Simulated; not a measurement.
# Ti3C2: what a guessed cell relaxes into, part 2 of 2

Aim: relax a trial structure of Ti3C2 and see where it ends.

DFT PBE, scalar-relativistic, plane waves, PAW. The steps go on from the part before.

**4. Spin check on a coarse mesh**

input.yaml reads:

```yaml
crystal:
  lattice:
    - [4.0134657788, 0.0, 0.0]
    - [0.0, 4.0134657788, 0.0]
    - [0.0, 0.0, 4.0134657788]
  atoms:
    - { symbol: Ti, position: [0.0, 0.5, 0.5], spin: 1.0 }
    - { symbol: Ti, position: [0.5, 0.0, 0.5], spin: 1.0 }
    - { symbol: Ti, position: [0.5, 0.5, 0.0], spin: 1.0 }
    - { symbol: C, position: [0.0, 0.0, 0.0] }
    - { symbol: C, position: [0.5, 0.5, 0.5] }
basis:
  ecutwfc: 420
kpoints:
  mp_grid: { grid: [4, 4, 4] }
hamiltonian:
  xc: pbe
scf:
  occupations: { method: gaussian, width: 0.1 }
  lower_state_search: "off"
output:
  forces: true
  stress: true
  eigenvalues: true
  populations: true
magnetization:
  spin_polarized: true
```

On the command line:

```sh
dft run input.yaml --threads 1 --pin off --max-ram 2560MiB --backend cpu --events-out ev --progress --plain --runs-dir out
```

Log:

```text
[... 53 lines left out ...]
SCF 1 converged in 18 iterations: F = -7999.271530 eV  dr2 = 5.35e-11
SCF converged after 18 iterations
Magnetization: -0.0000 μB (22.0000 up, 22.0000 down)
Absolute magnetization: 0.0000 μB (∫|ρ↑−ρ↓|, with the PAW one-centre terms)
Spin contamination: 0.0000 ħ² per cell (⟨S²⟩ above its minimum at these occupations)
Per-site moments (μB) at R_I (Å): [(-8.779730255859385e-6, 0.8277773168774999), (-8.77973025568037e-6, 0.8277773168774999), (-8.779730255948874e-6, 0.8277773168774999), (2.3167778469865036e-6, 1.1706539081529714), (2.5080637522903527e-6, 0.8277773168774999)]
Free energy (F): -7999.271530 eV
Harris-Foulkes:  -7999.271530 eV  (|F-HF|=2.36e-11)
Internal energy: -7999.252556 eV  (E = F + TS)
E sigma→0 (E₀):  -7999.262043 eV
Entropy (-TS):   -0.018974 eV (-3.795 meV/atom)
Fermi energy:    13.298811 eV
--- Per-component energies (eV) ---
  E_band       = -448.851638
  E_kinetic    = 993.660672
  E_local      = -2850.818593  (includes V_loc(G=0)·N_el)
  E_nonlocal   = 78.036518
  E_hartree    = 1170.652409
  E_xc         = -388.704323
  E_vxc        = -485.322065  (∫ρ·V_xc dr)
  E_paw        = -3340.944775  (= ΣΔE_a)
  E_vpaw       = -525.713484  (= ΣTr[D̂ρ^β])
  E_aug_tail   = 0.000408  (compensation charges beyond the density's cutoff)
  E_ewald      = -3661.134872
  E_smearing   = -0.018974  (= −TS)
  E_closure    = 0.000000  (closes the sum)
  Σ components = -7999.271530   (vs F -7999.271530, Δ=0.00e0)
--- Forces (eV/Å), atoms counted from 1 ---
  atom   1  Ti     0.00000000     0.00000000     0.00000000
  atom   2  Ti     0.00000000    -0.00000000    -0.00000000
  atom   3  Ti     0.00000000    -0.00000000     0.00000000
  atom   4  C     -0.00000000    -0.00000000     0.00000000
  atom   5  C      0.00000000     0.00000000    -0.00000000
  max |Σ_I F_I| component: 1.23e-28 eV/Å
--- Stress (GPa, compression-positive) ---
       -0.125063      -0.000000      -0.000000
        0.000000      -0.125063      -0.000000
        0.000000      -0.000000      -0.125063
  P = ⅓ Tr σ = -0.1251 GPa (-1.251 kbar)
--- Band table (eV; the first three rows and the last of 20) ---
  k-point 0 ↑: bands = ["-43.9171", "-43.7401", "-43.7401", "-20.4650", "-20.4650", "-20.4650", "-20.0620", "-20.0620", "-20.0620", "-19.8593", "-19.8593", "-19.8593", "0.5343", "3.0186", "10.8227", "10.8227", "10.8227", "11.3100", "11.3100", "11.3100", "11.4568", "11.4568", "13.0540", "13.0540", "13.0540", "13.5934", "14.7597", "14.7597", "14.7597"]
  k-point 1 ↑: bands = ["-43.8946", "-43.7628", "-43.7399", "-20.4171", "-20.4171", "-20.3868", "-20.0799", "-20.0799", "-20.0678", "-19.9593", "-19.8913", "-19.8913", "1.0035", "3.1969", "9.2829", "10.4228", "10.5400", "10.5400", "10.8900", "10.8900", "11.4810", "11.9897", "12.6751", "13.7009", "13.7009", "14.4737", "14.6529", "15.3481", "15.3932"]
  k-point 2 ↑: bands = ["-43.8581", "-43.7995", "-43.7396", "-20.3534", "-20.3534", "-20.1844", "-20.1833", "-20.1155", "-20.1155", "-20.0736", "-19.9212", "-19.9212", "1.6244", "3.3099", "8.6016", "8.7722", "10.2973", "10.2973", "10.6207", "10.6207", "11.6870", "12.7879", "13.5791", "14.1556", "14.1846", "14.1846", "14.3945", "15.0356", "15.4641"]
  k-point 9 ↓: bands = ["-43.7982", "-43.7982", "-43.7982", "-20.8210", "-20.3678", "-20.3678", "-20.3678", "-19.8771", "-19.8771", "-19.8771", "-19.8415", "-19.8415", "3.5822", "3.8895", "7.2227", "7.2227", "7.2227", "10.5216", "10.5216", "10.5216", "13.4201", "13.4201", "13.4201", "13.4428", "13.4428", "13.4428", "13.9253", "15.3054", "15.3054"]
--- Löwdin populations: 5 sites ---
  site symbol       q [e]    m [muB]
     0     Ti     11.3281    -0.0000
     1     Ti     11.3281    -0.0000
     2     Ti     11.3281    -0.0000
     3      C      4.9097     0.0000
     4      C      4.8715     0.0000
  spilling = 0.005328 (of n_electrons = 44.000000)
```

It took 2.1 s on 1 thread of AMD EPYC 9R45 (Zen 5), shared host; peak memory 0.36 GiB.

Site by site:

| atom | Löwdin electrons |
| --- | --- |
| Ti1 | 11.33 |
| Ti2 | 11.33 |
| Ti3 | 11.33 |
| C4 | 4.91 |
| C5 | 4.87 |

The Löwdin counts miss 0.23 of the 44 electrons, which the atomic orbitals do not span, so they are no charges.

The same cell is solved with trial moments on Ti. The largest site moment that stays is 0.00 μB and the cell's total 0.00 μB. The workflow keeps spin only above 0.25 μB on a site, so the next run goes without spin.

**5. Relaxation on the finer mesh**

The end of the coarse run is made exact in the group found at a tolerance of 0.06 Å and reduced to its primitive cell.

input.yaml reads:

```yaml
crystal:
  lattice:
    - [4.0134657788, 0.0, 0.0]
    - [0.0, 4.0134657788, 0.0]
    - [0.0, 0.0, 4.0134657788]
  atoms:
    - { symbol: Ti, position: [0.0, 0.5, 0.5] }
    - { symbol: Ti, position: [0.5, 0.0, 0.5] }
    - { symbol: Ti, position: [0.5, 0.5, 0.0] }
    - { symbol: C, position: [0.0, 0.0, 0.0] }
    - { symbol: C, position: [0.5, 0.5, 0.5] }
basis:
  ecutwfc: 420
kpoints:
  mp_grid: { grid: [10, 10, 10] }
hamiltonian:
  xc: pbe
scf:
  occupations: { method: gaussian, width: 0.1 }
output:
  forces: true
  stress: true
  eigenvalues: true
  write_density: true
  write_potential: true
  elf: true
  volumetric_format: npy
relax:
  adjacent_minimum: "off"
  f_tol: 0.01
  max_steps: 80
  cell: { stress_tol: 0.05 }
```

On the command line:

```sh
dft run input.yaml --threads 1 --pin off --max-ram 2560MiB --backend cpu --events-out ev --progress --plain --runs-dir out
```

Log:

```text
Warning: RAYON_NUM_THREADS=1 ignored (pool sized by the plan → 1); use --threads N
Engine: dft, x86_64-unknown-linux-gnu
Pseudopotentials: kind: paw
Pseudopotential: Ti, paw, valence charge 12, recommended cutoff 420 eV (normal), Ti.paw
Pseudopotential: C, paw, valence charge 4, recommended cutoff 420 eV (normal), C.paw
Functional definition: PBE
  parameter kappa = 0.804
  parameter beta = 0.06672455060314922
  exchange = pbe_x(kappa = kappa, mu = beta*pi^2/3)
  correlation = pbe_c(beta = beta)
Crystal: 5 atoms, lattice volume = 64.649 Å³
Basis set: ecut = 420 eV, 1237 PW (Γ), exchange–correlation on 54×54×54 points (8 copies of the dense FFT grid, shifted against one another)
Bands: 27, of which v1, the nominal top of the filled ones, is band 22 counted from 1 (21 counted from 0)
Symmetry: 48 space group operations
Space group: Pm-3m (ITA 221), of the structure as read, at distance tolerance 4.0e-5 Å
k-points: 56 of 1000
Non-local potential: Ti, projectors of the file, l = 0: 3, l = 1: 2, l = 2: 3, l = 3: 1
Non-local potential: C, projectors of the file, l = 0: 2, l = 1: 2, l = 2: 1
PAW form: soft (Blöchl's): semilocal exchange-correlation on the pseudo side does not see the compensation charge
PAW one-centre angular grid: Ti, 590 points (default); XC on 64 Gauss nodes
PAW one-centre angular grid: C, 110 points (default); XC on 64 Gauss nodes
Initial density: superposition of atomic densities (neutral atoms: chi_scale 0, normalization atom), corrected by the library's trained network
Initial wavefunctions: pseudopotential atomic-orbital guess
Functional: x = pbe(κ = 0.804, μ = 0.2195149727645171), c = pbe(β = 0.06672455060314922)
SCF iter   1: F=—  HF=-7999.296055 eV  |F-HF|=—  |Δ(HF+E_count)|=         —  Δρ=1.42e-2  dr2=1.77e-1  ethr=1.77e-3  ⟨swp⟩=4.1  Hψ=5989  notcnv=0
preconditioner: auto → Kerker (q_TF=auto, 2.559 Å⁻¹)  [metal: Δε(μ)=0.008 eV  Ē_g=5.157 eV  σ=0.100 eV  W_gap=0.05  n_scr=18 (ndim 8)  ℏωp=20.7 eV  f_vac=0.000  D(μ)=3.91/eV (n_scr^D=32)]
SCF iter   2: F=—  HF=-7999.267217 eV  |F-HF|=—  |Δ(HF+E_count)|=   2.88e-2  Δρ=4.73e-3  dr2=1.70e-2  ethr=4.02e-4  ⟨swp⟩=2.0  Hψ=2434  notcnv=0  defer=4
SCF iter   3: F=—  HF=-7999.263926 eV  |F-HF|=—  |Δ(HF+E_count)|=   3.29e-3  Δρ=1.28e-3  dr2=8.21e-4  ethr=3.87e-5  ⟨swp⟩=2.0  Hψ=1850  notcnv=0  defer=4
SCF iter   4: F=—  HF=-7999.263879 eV  |F-HF|=—  |Δ(HF+E_count)|=   4.67e-5  Δρ=2.98e-4  dr2=4.54e-5  ethr=1.87e-6  ⟨swp⟩=2.1  Hψ=1906  notcnv=0  defer=4
SCF iter   5: F=—  HF=-7999.264053 eV  |F-HF|=—  |Δ(HF+E_count)|=   1.74e-4  Δρ=7.21e-5  dr2=3.35e-6  ethr=1.03e-7  ⟨swp⟩=2.0  Hψ=2011  notcnv=0  defer=4
SCF iter   6: F=—  HF=-7999.264053 eV  |F-HF|=—  |Δ(HF+E_count)|=   3.35e-7  Δρ=2.12e-5  dr2=2.58e-7  ethr=7.60e-9  ⟨swp⟩=1.0  Hψ=1508  notcnv=0  defer=4
SCF iter   7: F=-7999.264053 eV  HF=-7999.264053 eV  |F-HF|=3.66e-9  |Δ(HF+E_count)|=   1.82e-8  Δρ=4.50e-6  dr2=1.36e-8  ethr=2.27e-10  ⟨swp⟩=7.8  Hψ=8025  notcnv=0
SCF 1 converged in 7 iterations: F = -7999.264053 eV  dr2 = 1.36e-8
relax step   1: F+E_penalty+E_count = -7999.26405325 eV  Δ(F+E_penalty+E_count) = +0.000e0 eV  max|allowed force component| = 2.309e-29 eV/Å  Δτ_max = 0.0000 Å  P = +0.134 GPa  Ω = 64.649 Å³  (7 SCF iters, dr2 threshold 1.00e-7 eV, accepted)
Crystal: 5 atoms, lattice volume = 64.696 Å³
Basis set: ecut = 420 eV, 1309 PW (Γ), exchange–correlation on 54×54×54 points (8 copies of the dense FFT grid, shifted against one another)
Initial density: handed on by an earlier stage of this run
Initial wavefunctions: those handed on with the density
iter 1 solved again at ethr=8.55e-8 eV; its pass at ethr=3.10e-3 eV (dr2=3.76e-5 eV) is discarded
SCF iter   1: F=—  HF=-7999.263855 eV  |F-HF|=—  |Δ(HF+E_count)|=         —  Δρ=1.64e-4  dr2=3.34e-5  ethr=8.55e-8  ⟨swp⟩=1.5  Hψ=7063  notcnv=0
preconditioner: auto → Kerker (q_TF=auto, 2.559 Å⁻¹)  [metal: Δε(μ)=0.007 eV  Ē_g=5.250 eV  σ=0.100 eV  W_gap=0.04  n_scr=18 (ndim 8)  ℏωp=20.6 eV  f_vac=0.000  D(μ)=4.17/eV (n_scr^D=32)]
SCF iter   2: F=—  HF=-7999.264028 eV  |F-HF|=—  |Δ(HF+E_count)|=   1.73e-4  Δρ=6.15e-5  dr2=6.30e-6  ethr=7.59e-8  ⟨swp⟩=2.0  Hψ=1862  notcnv=0
SCF iter   3: F=—  HF=-7999.264026 eV  |F-HF|=—  |Δ(HF+E_count)|=   1.35e-6  Δρ=1.66e-5  dr2=2.86e-7  ethr=1.43e-8  ⟨swp⟩=2.0  Hψ=1902  notcnv=0
iter 4 did not close the SCF: its close was put off for the readings that it lacked (scf_convergence_deferred on its scf_iter line)
SCF iter   4: F=-7999.264026 eV  HF=-7999.264026 eV  |F-HF|=3.93e-9  |Δ(HF+E_count)|=   8.34e-8  Δρ=3.49e-6  dr2=9.79e-9  ethr=6.51e-10  ⟨swp⟩=2.0  Hψ=1971  notcnv=0
iter 5 did not close the SCF: its close was put off for the readings that it lacked (scf_convergence_deferred on its scf_iter line)
SCF iter   5: F=-7999.264026 eV  HF=-7999.264026 eV  |F-HF|=8.64e-11  |Δ(HF+E_count)|=   1.02e-9  Δρ=1.20e-6  dr2=6.34e-10  ethr=2.23e-11  ⟨swp⟩=2.0  Hψ=1947  notcnv=0
SCF iter   6: F=-7999.264026 eV  HF=-7999.264026 eV  |F-HF|=2.73e-11  |Δ(HF+E_count)|=  9.55e-11  Δρ=2.92e-7  dr2=6.08e-11  ethr=1.44e-12  ⟨swp⟩=4.1  Hψ=6775  notcnv=0
SCF 2 converged in 6 iterations: F = -7999.264026 eV  dr2 = 6.08e-11
relax step   2: F+E_penalty+E_count = -7999.26402619 eV  Δ(F+E_penalty+E_count) = +2.706e-5 eV  max|allowed force component| = 5.969e-30 eV/Å  Δτ_max = 0.0000 Å  P = +0.017 GPa  Ω = 64.696 Å³  energy of the carried Pulay correction = -4.944e-5 eV  (6 SCF iters, dr2 threshold 4.47e-8 eV, accepted)
Initial wavefunctions: pseudopotential atomic-orbital guess (no wavefunctions were taken with the density)
iter 1 solved again at ethr=3.12e-8 eV; its pass at ethr=3.10e-3 eV (dr2=1.37e-5 eV) is discarded
SCF iter   1: F=—  HF=-7999.263868 eV  |F-HF|=—  |Δ(HF+E_count)|=         —  Δρ=1.65e-4  dr2=3.82e-7  ethr=3.12e-8  ⟨swp⟩=3.1  Hψ=9635  notcnv=0
preconditioner: auto → Kerker (q_TF=auto, 2.559 Å⁻¹)  [metal: Δε(μ)=0.007 eV  Ē_g=5.251 eV  σ=0.100 eV  W_gap=0.04  n_scr=18 (ndim 8)  ℏωp=20.6 eV  f_vac=0.000  D(μ)=4.18/eV (n_scr^D=32)]
SCF iter   2: F=—  HF=-7999.264093 eV  |F-HF|=—  |Δ(HF+E_count)|=   2.25e-4  Δρ=8.38e-5  dr2=1.01e-7  ethr=8.69e-10  ⟨swp⟩=2.5  Hψ=2793  notcnv=0
SCF iter   3: F=—  HF=-7999.264110 eV  |F-HF|=—  |Δ(HF+E_count)|=   1.64e-5  Δρ=7.93e-6  dr2=5.14e-9  ethr=2.29e-10  ⟨swp⟩=2.0  Hψ=1719  notcnv=0
SCF iter   4: F=—  HF=-7999.264110 eV  |F-HF|=—  |Δ(HF+E_count)|=   1.30e-7  Δρ=1.16e-6  dr2=4.96e-10  ethr=1.17e-11  ⟨swp⟩=2.0  Hψ=1906  notcnv=0
SCF iter   5: F=—  HF=-7999.264110 eV  |F-HF|=—  |Δ(HF+E_count)|=  8.82e-11  Δρ=5.16e-7  dr2=7.71e-11  ethr=1.13e-12  ⟨swp⟩=2.0  Hψ=1862  notcnv=0
SCF iter   6: F=-7999.264110 eV  HF=-7999.264110 eV  |F-HF|=5.46e-12  |Δ(HF+E_count)|=  2.00e-11  Δρ=1.57e-7  dr2=6.27e-12  ethr=1.00e-12  ⟨swp⟩=5.1  Hψ=5944  notcnv=0
SCF 3 converged in 6 iterations: F = -7999.264110 eV  dr2 = 6.27e-12
relax step   3: F+E_penalty+E_count = -7999.26410978 eV  Δ(F+E_penalty+E_count) = -8.359e-5 eV  max|allowed force component| = 4.411e-30 eV/Å  Δτ_max = 0.0000 Å  P = +0.017 GPa  Ω = 64.696 Å³  stress off target by 1.75e-2 GPa  SCF on the basis re-selected at this cell (its energy is not comparable with the rows above)  (6 SCF iters)
basis re-selected at this cell: Δ(F+E_penalty+E_count) = -8.359e-5 eV, ΔP = +0.001 GPa vs the last step (what re-selecting the basis moved, of the pressure what is left beyond the Pulay correction that the steps carried, after the strain that the cell walked since its last selection, with what the two solves' SCF thresholds leave and, on support functions, any second-order correction that the steps lacked; it is no measure of the basis error at this ecutwfc). This SCF's stress stands 1.75e-2 GPa from its target on what of the cell is left free (relax.cell.stress_tol is 5.00e-2 GPa) and its largest allowed force component is 4.41e-30 eV/Å (relax.f_tol is 1.00e-2 eV/Å): within both
SCF converged after 6 iterations
Free energy (F): -7999.264110 eV
Harris-Foulkes:  -7999.264110 eV  (|F-HF|=5.46e-12)
Internal energy: -7999.243230 eV  (E = F + TS)
E sigma→0 (E₀):  -7999.253670 eV
Entropy (-TS):   -0.020879 eV (-4.176 meV/atom)
Fermi energy:    13.212531 eV
--- Per-component energies (eV) ---
  E_band       = -449.352254
  E_kinetic    = 993.546606
  E_local      = -2852.031188  (includes V_loc(G=0)·N_el)
  E_nonlocal   = 78.066131
  E_hartree    = 1171.027956
  E_xc         = -388.716573
  E_vxc        = -485.334878  (∫ρ·V_xc dr)
  E_paw        = -3340.899271  (= ΣΔE_a)
  E_vpaw       = -525.655158  (= ΣTr[D̂ρ^β])
  E_aug_tail   = 0.000296  (compensation charges beyond the density's cutoff)
  E_ewald      = -3660.237189
  E_smearing   = -0.020879  (= −TS)
  E_closure    = -0.000000  (closes the sum)
  Σ components = -7999.264110   (vs F -7999.264110, Δ=0.00e0)
--- Forces (eV/Å), atoms counted from 1 ---
  atom   1  Ti    -0.00000000    -0.00000000     0.00000000
  atom   2  Ti    -0.00000000    -0.00000000     0.00000000
  atom   3  Ti    -0.00000000     0.00000000     0.00000000
  atom   4  C     -0.00000000     0.00000000    -0.00000000
  atom   5  C      0.00000000     0.00000000     0.00000000
  max |Σ_I F_I| component: 9.83e-30 eV/Å
--- Stress (GPa, compression-positive) ---
        0.017496       0.000000       0.000000
        0.000000       0.017496       0.000000
        0.000000       0.000000       0.017496
  P = ⅓ Tr σ = 0.0175 GPa (0.175 kbar)
--- Band table (eV; the first three rows and the last of 56) ---
  k-point 0: bands = ["-43.9324", "-43.7561", "-43.7561", "-20.4777", "-20.4777", "-20.4777", "-20.0806", "-20.0806", "-20.0806", "-19.8734", "-19.8734", "-19.8734", "0.5329", "3.0140", "10.8150", "10.8150", "10.8150", "11.3008", "11.3008", "11.3008", "11.4429", "11.4429", "13.0486", "13.0486", "13.0486", "13.5793", "14.7413"]
  k-point 1: bands = ["-43.9286", "-43.7599", "-43.7560", "-20.4693", "-20.4693", "-20.4649", "-20.0832", "-20.0832", "-20.0817", "-19.8904", "-19.8796", "-19.8796", "0.6151", "3.0493", "10.3587", "10.7582", "10.7582", "11.1979", "11.1979", "11.3315", "11.5309", "11.5339", "12.5445", "13.1949", "13.1949", "14.0016", "14.6885"]
  k-point 2: bands = ["-43.9177", "-43.7709", "-43.7559", "-20.4457", "-20.4457", "-20.4272", "-20.0917", "-20.0917", "-20.0846", "-19.9389", "-19.8956", "-19.8956", "0.8456", "3.1395", "9.6220", "10.6162", "10.6162", "10.8981", "10.9864", "10.9864", "11.4161", "11.7940", "12.4993", "13.5188", "13.5188", "14.4873", "14.5465"]
  k-point 55: bands = ["-43.8139", "-43.8139", "-43.8139", "-20.8278", "-20.3855", "-20.3855", "-20.3855", "-19.8962", "-19.8962", "-19.8962", "-19.8509", "-19.8509", "3.5769", "3.8845", "7.2196", "7.2196", "7.2196", "10.5132", "10.5132", "10.5132", "13.4058", "13.4058", "13.4058", "13.4319", "13.4319", "13.4319", "13.9078"]
--- Relaxed structure (2 steps of the walk, 2 accepted, 1 SCFs on fresh bases) ---
  F+E_penalty+E_count = -7999.26410978 eV   max|allowed force component| = 4.411e-30 eV/Å   (the final SCF, on the basis selected at the relaxed cell)
  cell:  # Å, volume = 64.6961 Å³
    - [4.014450091963742, 2.407412430484045e-35, -1.2037062152420224e-35]
    - [1.2037062152420224e-35, 4.014450091963742, -4.012354050806741e-36]
    - [-8.024708101613482e-36, -4.012354050806741e-36, 4.014450091963742]
  atoms:
    - { symbol: Ti, position: [-1.4839638288748588e-37, 0.5, 0.5] }
    - { symbol: Ti, position: [0.5, 5.311028440183731e-38, 0.5] }
    - { symbol: Ti, position: [0.5, 0.5, -7.810335941446739e-39] }
    - { symbol: C, position: [2.2649974230195185e-37, -1.0309643442709535e-37, 2.343100782433985e-38] }
    - { symbol: C, position: [0.5, 0.5, 0.5] }
```

Run time: 7.3 s. Hardware: 1 thread of AMD EPYC 9R45 (Zen 5), shared host; peak memory 0.43 GiB.

The steps of the relaxation:

| step | E - E(step 1) (eV/cell) | largest force component (eV/Å) | pressure (GPa) | volume (Å³) |
| --- | --- | --- | --- | --- |
| 1 | 0.0000 | 0.0000 | 0.13 | 64.65 |
| 2 | 0.0000 | 0.0000 | 0.02 | 64.70 |
| 3 | -0.0001 | 0.0000 | 0.02 | 64.70 |

Step 1 is the start. Step 3 repeats the geometry before it on a plane-wave basis chosen anew for that cell, so its energy need not be comparable with the rows above.

|  | before | after | change |
| --- | --- | --- | --- |
| a (Å) | 4.013 | 4.014 | 0.0 % |
| b (Å) | 4.013 | 4.014 | 0.0 % |
| c (Å) | 4.013 | 4.014 | 0.0 % |
| volume (Å³/atom) | 12.93 | 12.94 | +0.1 % |
| shortest distance (Å) | 2.007 | 2.007 | 0.0 % |
| space group (0.01 Å) | Pm-3m | Pm-3m | same |

Forces and stress were held to the start's 48 operations: a distortion of lower symmetry was not tested.

Density in a lattice plane of the grid's cell (edges 4.01 and 4.01 Å, at 0.500 of the third edge), which holds Ti and C.

Ten even steps from ' ' (0.11 e/Å³) to '@' (10.02 e/Å³):
```
                ..==##%%@@%%##==..              
                ..::==******==::..              
                  ..::::--::::..                
                        ..                      
                                                
..                                              
----::..              ......              ..::--
****==::..        ..............        ..::==**
@@%%**==::        ..............        ::==**%%
@@@@##==::        ..............        ::==##@@
@@%%**==::        ..............        ::==**%%
****==::..        ..............        ..::==**
----::..              ......              ..::--
..                                              
                                                
                        ..                      
                  ..::::--::::..                
                ..::==******==::..              
                ..==##%%@@%%##==..              
                ::++##@@@@@@##++::              
```
Columns run along the first of these edges and rows up along the second, over one cell in 24 and 20 even steps from the bottom left corner. Atoms in the plane (fractional): Ti at (1.00, 0.50), Ti at (0.50, 1.00), C at (0.50, 0.50).

ELF in the same plane.

Values, 12 rows by 12 columns:
```
0.30 0.27 0.17 0.14 0.53 0.59 0.41 0.59 0.53 0.14 0.17 0.27
0.15 0.17 0.18 0.15 0.22 0.40 0.45 0.40 0.22 0.15 0.18 0.17
0.18 0.14 0.15 0.27 0.31 0.26 0.25 0.26 0.31 0.27 0.15 0.14
0.64 0.53 0.22 0.31 0.70 0.76 0.74 0.76 0.70 0.31 0.22 0.53
0.38 0.59 0.40 0.26 0.76 0.65 0.43 0.65 0.76 0.26 0.40 0.59
0.02 0.41 0.45 0.25 0.74 0.43 0.07 0.43 0.74 0.25 0.45 0.41
0.38 0.59 0.40 0.26 0.76 0.65 0.43 0.65 0.76 0.26 0.40 0.59
0.64 0.53 0.22 0.31 0.70 0.76 0.74 0.76 0.70 0.31 0.22 0.53
0.18 0.14 0.15 0.27 0.31 0.26 0.25 0.26 0.31 0.27 0.15 0.14
0.15 0.17 0.18 0.15 0.22 0.40 0.45 0.40 0.22 0.15 0.18 0.17
0.30 0.27 0.17 0.14 0.53 0.59 0.41 0.59 0.53 0.14 0.17 0.27
0.37 0.30 0.15 0.18 0.64 0.38 0.02 0.38 0.64 0.18 0.15 0.30
```
Columns run along the first of these edges and rows up along the second, over one cell in 12 and 12 even steps from the bottom left corner. Atoms in the plane (fractional): Ti at (1.00, 0.50), Ti at (0.50, 1.00), C at (0.50, 0.50).

Both are smooth fields of the valence electrons: close to the nuclei they are not physical.

Outside the cores ELF peaks at 0.80 in the shell around C, 0.7 Å from C; 0.80 beside C, off the lines to its neighbours, 0.7 Å from C.

**6. Outcome**

What follows sums up all 2 parts. Changes of volume or cell count from the first structure of part 1.

| quantity | value |
| --- | --- |
| symmetry at the end (tolerance 0.05 Å) | space group Pm-3m (No. 221) |
| conventional cell | a = 4.014 Å, b = 4.014 Å, c = 4.014 Å, α = 90.00°, β = 90.00°, γ = 90.00° |
| volume | 12.94 Å³/atom |
| energy over the elements | +0.33 eV/atom |
| gap on the mesh | none (metal) |

What this shows: The space group Pm-3m (No. 221) is kept, and the volume per atom shrinks by 8.6 % from the first guess. With a positive formation energy it can't be a ground state. No finished test with a distortion of lower symmetry is shown, so the end may be a saddle point. Other magnetic orders were not searched.
